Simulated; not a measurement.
CH4BBrS, SMILES CSBBr, vertical energies of changing the electron count

Computed with the Python package of the program (0.2.0).

Contents of `ch4bbrs.xyz`:
```text
8

C    -1.19690    0.27260    0.07050
S    -0.08690   -0.05280   -1.33440
B     1.38210   -0.51270   -0.24410
Br    2.66600    0.89940    0.35200
H    -2.19020    0.57680   -0.31850
H    -1.32010   -0.64450    0.68420
H    -0.79290    1.09520    0.69770
H     1.53900   -1.63390    0.09260
```

Notebook, run cell by cell (the value of a cell's last expression is shown):

**Cell 1**
```python
import dft as az

config = {
    "basis": "def2-SVPD",
    "functional": "r2SCAN",
    "vdw": "d3bj",
}
```

**Cell 2**
```python
def total_energy(molecule, charge=0, unpaired=0):
    calc = (
        molecule.calculation()
        .basis(gaussian=config["basis"])
        .functional(config["functional"], dispersion=config["vdw"])
    )
    if charge:
        calc = calc.charge(charge)
    if unpaired:
        calc = calc.spin("collinear", total=unpaired)
    return calc.run(threads=1, pin="off").report["free_energy_ev"]
```

**Cell 3**
```python
system = az.Crystal.molecule_from_extxyz("ch4bbrs.xyz")
```

**Cell 4**
```python
parent = total_energy(system, 0, 0)
cation = total_energy(system, 1, 1)
print(f"E(N)   = {parent:.5f} eV")
print(f"E(N-1) = {cation:.5f} eV  (1 unpaired)")
print(f"vertical ionisation energy {cation - parent:.3f} eV")
anion = total_energy(system, -1, 1)
print(f"E(N+1) = {anion:.5f} eV  (1 unpaired)")
print(f"vertical electron affinity {parent - anion:.3f} eV" + ("" if anion < parent else " (unbound in this basis)"))
print(f"fundamental gap IP - EA = {cation + anion - 2 * parent:.3f} eV")
```
Output:
```text
DeckWarning: the engine holds no damping parameters fitted to this dispersion correction and functional, so the run takes those fitted to r2scan beside the three-body term, which d3bj leaves out (hamiltonian.dispersion, under Limitations)
E(N)   = -82646.03091 eV
E(N-1) = -82637.10003 eV  (1 unpaired)
vertical ionisation energy 8.931 eV
E(N+1) = -82646.92976 eV  (1 unpaired)
vertical electron affinity 0.899 eV
fundamental gap IP - EA = 8.032 eV
```

At this unrelaxed geometry removing an electron costs 8.93 eV and adding one releases 0.90 eV.

Caveats:
- Total energies depend on the basis set; only differences at equal settings carry meaning.
- Warnings are shown shortened and without file and line.
- The geometry is a force-field or estimated start, not a minimum of this method, and the basis set is short of its limit. All parts are taken at fixed geometry, without zero-point energy. At an unrelaxed start these energies can be a whole eV from those at the minimum, and a small affinity can change sign.
- A dispersion term here runs with damping parameters fitted for another variant or functional.
- Finished in 47 s on 1 thread of Arm Neoverse V2, with other jobs on the host, peak memory 0.36 GiB.
